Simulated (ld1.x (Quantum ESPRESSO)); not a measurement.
# A TM potential for Co, from input to tests, part 2 of 2

Task: generate the file, and judge it by its errors in other configurations, its logarithmic derivatives, its ghosts and its cutoff.

ld1.x (Quantum ESPRESSO) 7.5; PBEsol, scalar-relativistic. Step numbers count through all parts.

### 3 Transferability test

Input file Co.test.in:

```
 &input
   title='Co', zed=27., rel=1, dft='PBESOL', iswitch=2,
   config='[Ar] 3d7 4s1 4p1'
 /
 &test
   file_pseudo='Co.UPF', nconf=8,
   configts(1)='3s2 3p6 3d7 4s1 4p1',
   configts(2)='3s2 3p6 3d7 4s2 4p0',
   configts(3)='3s2 3p6 3d7 4s1 4p0',
   configts(4)='3s2 3p6 3d7 4s0 4p0',
   configts(5)='3s2 3p6 3d6 4s2 4p0',
   configts(6)='3s2 3p6 3d6 4s2 4p1',
   configts(7)='3s2 3p6 3d5 4s0 4p0',
   configts(8)='3s1 3p6 3d7 4s2 4p0'
 /
```

The run is started by

```
$ ld1.x < Co.test.in > Co.test.out
```

Co.test.out, the pseudopotential blocks:

```text
     ---------------------- Testing the pseudopotential ----------------------

     Co
     scalar relativistic calculation

     atomic number is 27.00   valence charge is 17.00
     dft =PBESOL   lsd =0 sic =0 latt =0  beta=0.20 tr2=1.0E-14
     mesh =1193 r(mesh) =  99.89935 xmin = -7.00 dx = 0.01250

     n l     nl             e AE (Ry)        e PS (Ry)    De AE-PS (Ry)
     1 0     3S   1( 2.00)       -7.64311       -7.64337        0.00027
     2 1     3P   1( 6.00)       -4.95143       -4.95159        0.00016
     3 2     3D   1( 7.00)       -0.73701       -0.73696       -0.00005
     2 0     4S   1( 1.00)       -0.48757       -0.49478        0.00721  !
     3 1     4P   1( 1.00)       -0.15556       -0.15614        0.00058

     eps = 9.3E-15  iter = 14

     Etot =   -2783.483325 Ry,   -1391.741663 Ha,  -37871.219934 eV
     Etotps =  -305.483191 Ry,    -152.741596 Ha,   -4156.310556 eV

     Ekin =     167.047876 Ry,      83.523938 Ha,    2272.802134 eV
     Encl =    -675.355788 Ry,    -337.677894 Ha,   -9188.683599 eV
     Ehrt =     247.907869 Ry,     123.953934 Ha,    3372.958387 eV
     Ecxc =     -46.627845 Ry,     -23.313922 Ha,    -634.404148 eV
     (Ecc =     -14.834393 Ry,      -7.417197 Ha,    -201.832199 eV)
     Epseu=       1.544697 Ry,       0.772348 Ha,      21.016669 eV

     ---------------------- End of pseudopotential test ----------------------

     ---------------------- Testing the pseudopotential ----------------------

     Co
     scalar relativistic calculation

     atomic number is 27.00   valence charge is 17.00
     dft =PBESOL   lsd =0 sic =0 latt =0  beta=0.20 tr2=1.0E-14
     mesh =1193 r(mesh) =  99.89935 xmin = -7.00 dx = 0.01250

     n l     nl             e AE (Ry)        e PS (Ry)    De AE-PS (Ry)
     1 0     3S   1( 2.00)       -7.50696       -7.50788        0.00092
     2 1     3P   1( 6.00)       -4.81492       -4.81586        0.00094
     3 2     3D   1( 7.00)       -0.60486       -0.60518        0.00032
     2 0     4S   1( 2.00)       -0.40343       -0.41045        0.00702  !
     3 1     4P   1( 0.00)       -0.09167       -0.09869        0.00702  !

     eps = 6.3E-15  iter = 17

     Etot =   -2783.805460 Ry,   -1391.902730 Ha,  -37875.602796 eV
     Etotps =  -305.809024 Ry,    -152.904512 Ha,   -4160.743733 eV
     dEtot_ae =      -0.322134 Ry
     dEtot_ps =      -0.325832 Ry,   Delta E=       0.003698 Ry

     Ekin =     166.388546 Ry,      83.194273 Ha,    2263.831499 eV
     Encl =    -677.556950 Ry,    -338.778475 Ha,   -9218.631940 eV
     Ehrt =     250.100926 Ry,     125.050463 Ha,    3402.796454 eV
     Ecxc =     -46.742856 Ry,     -23.371428 Ha,    -635.968949 eV
     (Ecc =     -14.834393 Ry,      -7.417197 Ha,    -201.832199 eV)
     Epseu=       2.001309 Ry,       1.000655 Ha,      27.229202 eV

     ---------------------- End of pseudopotential test ----------------------

     ---------------------- Testing the pseudopotential ----------------------

     Co
     scalar relativistic calculation

     atomic number is 27.00   valence charge is 17.00
     dft =PBESOL   lsd =0 sic =0 latt =0  beta=0.20 tr2=1.0E-14
     mesh =1193 r(mesh) =  99.89935 xmin = -7.00 dx = 0.01250

     n l     nl             e AE (Ry)        e PS (Ry)    De AE-PS (Ry)
     1 0     3S   1( 2.00)       -8.15564       -8.17014        0.01450  !
     2 1     3P   1( 6.00)       -5.46461       -5.47876        0.01415  !
     3 2     3D   1( 7.00)       -1.24860       -1.26246        0.01386  !
     2 0     4S   1( 1.00)       -0.93769       -0.97059        0.03291  !
     3 1     4P   1( 0.00)       -0.54515       -0.57863        0.03349  !

     eps = 2.4E-15  iter = 15

     Etot =   -2783.140642 Ry,   -1391.570321 Ha,  -37866.557492 eV
     Etotps =  -305.125228 Ry,    -152.562614 Ha,   -4151.440220 eV
     dEtot_ae =       0.342683 Ry
     dEtot_ps =       0.357963 Ry,   Delta E=      -0.015280 Ry

     Ekin =     166.959371 Ry,      83.479685 Ha,    2271.597959 eV
     Encl =    -666.525000 Ry,    -333.262500 Ha,   -9068.534611 eV
     Ehrt =     239.283879 Ry,     119.641939 Ha,    3255.623021 eV
     Ecxc =     -46.263528 Ry,     -23.131764 Ha,    -629.447371 eV
     (Ecc =     -14.834393 Ry,      -7.417197 Ha,    -201.832199 eV)
     Epseu=       1.420051 Ry,       0.710026 Ha,      19.320781 eV

     ---------------------- End of pseudopotential test ----------------------

     ---------------------- Testing the pseudopotential ----------------------

     Co
     scalar relativistic calculation

     atomic number is 27.00   valence charge is 17.00
     dft =PBESOL   lsd =0 sic =0 latt =0  beta=0.20 tr2=1.0E-14
     mesh =1193 r(mesh) =  99.89935 xmin = -7.00 dx = 0.01250

     n l     nl             e AE (Ry)        e PS (Ry)    De AE-PS (Ry)
     1 0     3S   1( 2.00)       -8.90546       -8.93411        0.02865  !
     2 1     3P   1( 6.00)       -6.21507       -6.24295        0.02787  !
     3 2     3D   1( 7.00)       -1.98701       -2.01635        0.02935  !
     2 0     4S   1( 0.00)       -1.52376       -1.59530        0.07154  !
     3 1     4P   1( 0.00)       -1.06215       -1.13961        0.07747  !

     eps = 2.3E-15  iter = 10

     Etot =   -2781.913433 Ry,   -1390.956717 Ha,  -37849.860468 eV
     Etotps =  -303.846415 Ry,    -151.923208 Ha,   -4134.041080 eV
     dEtot_ae =       1.569892 Ry
     dEtot_ps =       1.636776 Ry,   Delta E=      -0.066884 Ry

     Ekin =     167.633211 Ry,      83.816605 Ha,    2280.766021 eV
     Encl =    -653.777861 Ry,    -326.888930 Ha,   -8895.100941 eV
     Ehrt =     227.506612 Ry,     113.753306 Ha,    3095.385145 eV
     Ecxc =     -45.744398 Ry,     -22.872199 Ha,    -622.384238 eV
     (Ecc =     -14.834393 Ry,      -7.417197 Ha,    -201.832199 eV)
     Epseu=       0.536021 Ry,       0.268010 Ha,       7.292932 eV

     ---------------------- End of pseudopotential test ----------------------

     ---------------------- Testing the pseudopotential ----------------------

     Co
     scalar relativistic calculation

     atomic number is 27.00   valence charge is 17.00
     dft =PBESOL   lsd =0 sic =0 latt =0  beta=0.20 tr2=1.0E-14
     mesh =1193 r(mesh) =  99.89935 xmin = -7.00 dx = 0.01250

     n l     nl             e AE (Ry)        e PS (Ry)    De AE-PS (Ry)
     1 0     3S   1( 2.00)       -8.65330       -8.65629        0.00299
     2 1     3P   1( 6.00)       -5.94745       -5.95081        0.00336
     3 2     3D   1( 6.00)       -1.67709       -1.67879        0.00170
     2 0     4S   1( 2.00)       -1.06994       -1.08825        0.01831  !
     3 1     4P   1( 0.00)       -0.63440       -0.65010        0.01570  !

     eps = 7.6E-15  iter = 10

     Etot =   -2782.687489 Ry,   -1391.343744 Ha,  -37860.392029 eV
     Etotps =  -304.689474 Ry,    -152.344737 Ha,   -4145.511483 eV
     dEtot_ae =       0.795836 Ry
     dEtot_ps =       0.793717 Ry,   Delta E=       0.002119 Ry

     Ekin =     161.631573 Ry,      80.815786 Ha,    2199.109579 eV
     Encl =    -656.804596 Ry,    -328.402298 Ha,   -8936.281771 eV
     Ehrt =     232.368267 Ry,     116.184133 Ha,    3161.531327 eV
     Ecxc =     -45.626484 Ry,     -22.813242 Ha,    -620.779944 eV
     (Ecc =     -14.834393 Ry,      -7.417197 Ha,    -201.832199 eV)
     Epseu=       3.741766 Ry,       1.870883 Ha,      50.909327 eV

     ---------------------- End of pseudopotential test ----------------------

     ---------------------- Testing the pseudopotential ----------------------

     Co
     scalar relativistic calculation

     atomic number is 27.00   valence charge is 17.00
     dft =PBESOL   lsd =0 sic =0 latt =0  beta=0.20 tr2=1.0E-14
     mesh =1193 r(mesh) =  99.89935 xmin = -7.00 dx = 0.01250

     n l     nl             e AE (Ry)        e PS (Ry)    De AE-PS (Ry)
     1 0     3S   1( 2.00)       -8.09033       -8.08682       -0.00351
     2 1     3P   1( 6.00)       -5.38428       -5.38129       -0.00299
     3 2     3D   1( 6.00)       -1.11590       -1.11126       -0.00464
     2 0     4S   1( 2.00)       -0.57290       -0.57540        0.00249
     3 1     4P   1( 1.00)       -0.19249       -0.18836       -0.00413

     eps = 1.8E-15  iter = 16

     Etot =   -2783.093167 Ry,   -1391.546584 Ha,  -37865.911564 eV
     Etotps =  -305.099838 Ry,    -152.549919 Ha,   -4151.094767 eV
     dEtot_ae =       0.390158 Ry
     dEtot_ps =       0.383353 Ry,   Delta E=       0.006805 Ry

     Ekin =     161.916187 Ry,      80.958093 Ha,    2202.981951 eV
     Encl =    -666.398239 Ry,    -333.199119 Ha,   -9066.809932 eV
     Ehrt =     241.649153 Ry,     120.824576 Ha,    3287.804216 eV
     Ecxc =     -46.052468 Ry,     -23.026234 Ha,    -626.575741 eV
     (Ecc =     -14.834393 Ry,      -7.417197 Ha,    -201.832199 eV)
     Epseu=       3.785529 Ry,       1.892764 Ha,      51.504740 eV

     ---------------------- End of pseudopotential test ----------------------

     ---------------------- Testing the pseudopotential ----------------------

     Co
     scalar relativistic calculation

     atomic number is 27.00   valence charge is 17.00
     dft =PBESOL   lsd =0 sic =0 latt =0  beta=0.20 tr2=1.0E-14
     mesh =1193 r(mesh) =  99.89935 xmin = -7.00 dx = 0.01250

     n l     nl             e AE (Ry)        e PS (Ry)    De AE-PS (Ry)
     1 0     3S   1( 2.00)      -11.93040      -11.95263        0.02223  !
     2 1     3P   1( 6.00)       -9.20118       -9.22400        0.02282  !
     3 2     3D   1( 5.00)       -4.84475       -4.86679        0.02205  !
     2 0     4S   1( 0.00)       -3.30232       -3.39882        0.09650  !
     3 1     4P   1( 0.00)       -2.65753       -2.75147        0.09394  !

     eps = 4.9E-15  iter =  9

     Etot =   -2775.213964 Ry,   -1387.606982 Ha,  -37758.709539 eV
     Etotps =  -297.094696 Ry,    -148.547348 Ha,   -4042.179267 eV
     dEtot_ae =       8.269362 Ry
     dEtot_ps =       8.388495 Ry,   Delta E=      -0.119133 Ry

     Ekin =     154.147798 Ry,      77.073899 Ha,    2097.287638 eV
     Encl =    -598.396105 Ry,    -299.198052 Ha,   -8141.593769 eV
     Ehrt =     185.777330 Ry,      92.888665 Ha,    2527.629337 eV
     Ecxc =     -42.830031 Ry,     -21.415015 Ha,    -582.732254 eV
     (Ecc =     -14.834393 Ry,      -7.417197 Ha,    -201.832199 eV)
     Epseu=       4.206311 Ry,       2.103156 Ha,      57.229781 eV

     ---------------------- End of pseudopotential test ----------------------

     ---------------------- Testing the pseudopotential ----------------------

     Co
     scalar relativistic calculation

     atomic number is 27.00   valence charge is 17.00
     dft =PBESOL   lsd =0 sic =0 latt =0  beta=0.20 tr2=1.0E-14
     mesh =1193 r(mesh) =  99.89935 xmin = -7.00 dx = 0.01250

     n l     nl             e AE (Ry)        e PS (Ry)    De AE-PS (Ry)
     1 0     3S   1( 1.00)       -8.74754       -8.74768        0.00014
     2 1     3P   1( 6.00)       -6.03939       -6.03855       -0.00084
     3 2     3D   1( 7.00)       -1.75173       -1.75421        0.00247
     2 0     4S   1( 2.00)       -1.07809       -1.09633        0.01824  !
     3 1     4P   1( 0.00)       -0.63767       -0.65332        0.01565  !

     eps = 8.1E-15  iter = 10

     Etot =   -2775.702918 Ry,   -1387.851459 Ha,  -37765.362103 eV
     Etotps =  -297.703810 Ry,    -148.851905 Ha,   -4050.466681 eV
     dEtot_ae =       7.780407 Ry
     dEtot_ps =       7.779381 Ry,   Delta E=       0.001026 Ry

     Ekin =     176.047266 Ry,      88.023633 Ha,    2395.245074 eV
     Encl =    -655.034836 Ry,    -327.517418 Ha,   -8912.202959 eV
     Ehrt =     231.129476 Ry,     115.564738 Ha,    3144.676721 eV
     Ecxc =     -45.478571 Ry,     -22.739286 Ha,    -618.767484 eV
     (Ecc =     -14.834393 Ry,      -7.417197 Ha,    -201.832199 eV)
     Epseu=      -4.367145 Ry,      -2.183572 Ha,     -59.418033 eV

     ---------------------- End of pseudopotential test ----------------------
```

Excitation and ionisation energies from 3s2 3p6 3d7 4s1 4p1, with the error of the potential.

| valence configuration | charge | ΔE all-electron (eV) | error AE − PS (meV) |
| --- | --- | --- | --- |
| 3s2 3p6 3d7 4s2 4p0 | 0 | -4.383 | +50 |
| 3s2 3p6 3d7 4s1 4p0 | +1 | 4.662 | -208 |
| 3s2 3p6 3d7 4s0 4p0 | +2 | 21.359 | -910 |
| 3s2 3p6 3d6 4s2 4p0 | +1 | 10.828 | +29 |
| 3s2 3p6 3d6 4s2 4p1 | 0 | 5.308 | +93 |
| 3s2 3p6 3d5 4s0 4p0 | +4 | 112.510 | -1621 |
| 3s1 3p6 3d7 4s2 4p0 | +1 | 105.858 | +14 |

### 4 Does it scatter like the atom?

Taken from the files of the generation run. The phase is arctan(r·u′/u) with u = r·R, unwrapped, with energies in Ry. A pole is an energy at which the radial function vanishes at the test radius. The pseudo phase is shifted by a multiple of π to meet the all-electron one at the reference energy. Levels narrower than the energy grid can be missing from the poles. The last column is the largest difference on the grid between −1 and +1 Ry.

| channel | radius (bohr) | reference (Ry) | poles AE | poles PS | window around the reference with phases within 0.05 rad (Ry) | largest difference near zero (rad) |
| --- | --- | --- | --- | --- | --- | --- |
| s | 0.95 | -7.64 | 0.09 | -0.18 | the whole range | 0.009 |
| p | 0.95 | -4.95 | 2.77 | 2.64 | the whole range | 0.002 |
| d | 0.95 | -0.74 | none | none | the whole range | 0.001 |

Phases (rad) along the scan:

```csv
E (Ry),s AE,s PS,p AE,p PS
-10.00,-0.084,-0.089,0.839,0.836
-9.52,-0.309,-0.312,0.766,0.763
-9.04,-0.521,-0.523,0.676,0.673
-8.56,-0.706,-0.707,0.563,0.560
-8.08,-0.859,-0.859,0.423,0.419
-7.60,-0.982,-0.982,0.250,0.247
-7.12,-1.081,-1.081,0.046,0.043
-6.64,-1.161,-1.161,-0.178,-0.180
-6.16,-1.226,-1.227,-0.403,-0.404
-5.68,-1.280,-1.281,-0.607,-0.607
-5.20,-1.325,-1.327,-0.780,-0.780
-4.72,-1.364,-1.365,-0.921,-0.921
-4.24,-1.397,-1.399,-1.034,-1.034
-3.76,-1.425,-1.428,-1.125,-1.125
-3.28,-1.451,-1.454,-1.199,-1.199
-2.80,-1.473,-1.477,-1.259,-1.260
-2.32,-1.494,-1.498,-1.310,-1.310
-1.84,-1.512,-1.517,-1.352,-1.353
-1.36,-1.528,-1.534,-1.388,-1.390
-0.88,-1.544,-1.550,-1.420,-1.421
-0.40,-1.558,-1.564,-1.447,-1.449
0.08,-1.571,-1.578,-1.472,-1.474
0.56,-1.583,-1.591,-1.493,-1.496
1.04,-1.594,-1.604,-1.513,-1.516
1.52,-1.605,-1.616,-1.531,-1.534
2.00,-1.616,-1.627,-1.547,-1.550
2.48,-1.626,-1.638,-1.562,-1.566
2.96,-1.635,-1.649,-1.576,-1.580
3.44,-1.644,-1.660,-1.589,-1.594
3.92,-1.653,-1.671,-1.602,-1.607
4.40,-1.662,-1.681,-1.614,-1.619
4.88,-1.671,-1.692,-1.625,-1.630
```

### 5 Cutoff and ghost test in a Bessel basis

This step uses the generator's waves and projectors in a separate script. Basis: spherical Bessel functions vanishing at 20 bohr, q² up to the cutoff; potential fixed at the reference.

All-electron valence levels (Ry): 3s -7.6431, 4s -0.4876, 3p -4.9514, 4p -0.1556, 3d -0.7370. The lowest levels of each channel (Ry) by cutoff; the last column sums, over occupied levels, occupation times the distance from the level at 400 Ry. A positive value at high cutoff is not a bound level.

```csv
cutoff (Ry),s #1,s #2,p #1,p #2,d #1,f #1,Σ f·Δε (mRy)
8,-6.2962,-0.3665,-1.6471,-0.0462,0.0352,0.0948,28208.1
15,-6.8504,-0.4425,-3.0870,-0.0894,0.0341,0.0948,18332.6
25,-6.8866,-0.4542,-4.2083,-0.1255,0.0321,0.0948,11471.3
40,-7.1354,-0.4634,-4.8003,-0.1486,0.0258,0.0948,7345.1
55,-7.3936,-0.4780,-4.9254,-0.1548,0.0029,0.0948,5896.8
90,-7.6071,-0.4910,-4.9386,-0.1558,-0.2127,0.0948,3867.6
120,-7.6175,-0.4915,-4.9480,-0.1560,-0.4403,0.0948,2196.2
180,-7.6334,-0.4934,-4.9544,-0.1561,-0.6969,0.0948,328.0
260,-7.6455,-0.4947,-4.9547,-0.1562,-0.7387,0.0948,8.1
400,-7.6465,-0.4948,-4.9549,-0.1562,-0.7394,0.0948,0.0
```

The sum stays within 10 mRy from 260 Ry and within 1 mRy only somewhere over 300 Ry. The sum leaves out empty levels, which can need more. Ghost test: no level below the all-electron spectrum of its channel (s, p, d, f tested).

### 6 What came out

This closing draws on all 2 parts.

| quantity | value |
| --- | --- |
| cutoffs for 10 and 1 mRy, occupied levels | 260 Ry and over 300 Ry |
| bound ghosts | none found |
| largest miss of a reference level | 98 meV (4s) |
| largest test error (AE − PS) | -1621 meV, for 3s2 3p6 3d5 4s0 4p0 |
| largest phase difference near zero energy, channels read | 0.009 rad |

In words: Already in the reference configuration the 4s level is off by 98 meV; it has no partial wave or projector of its own. By total energies transferability is poor: the largest error is 1621 meV on 112.5 eV, for 3s2 3p6 3d5 4s0 4p0. That test lies far up in energy; among those under 40 eV, nearer to bonding, the largest error is 910 meV. It counts as very hard, with 260 Ry needed at the looser tolerance. The tighter tolerance needs over 300 Ry, and converged work needs a cutoff nearer that. The Bessel-basis test finds no level below the valence levels. Near zero energy the phases of the channels with partial waves agree within 0.009 rad.

Time and hardware: the run behind this took 1.5 s of wall time on one thread of Arm Neoverse V1. The machine was shared with other jobs, which can slow a run.
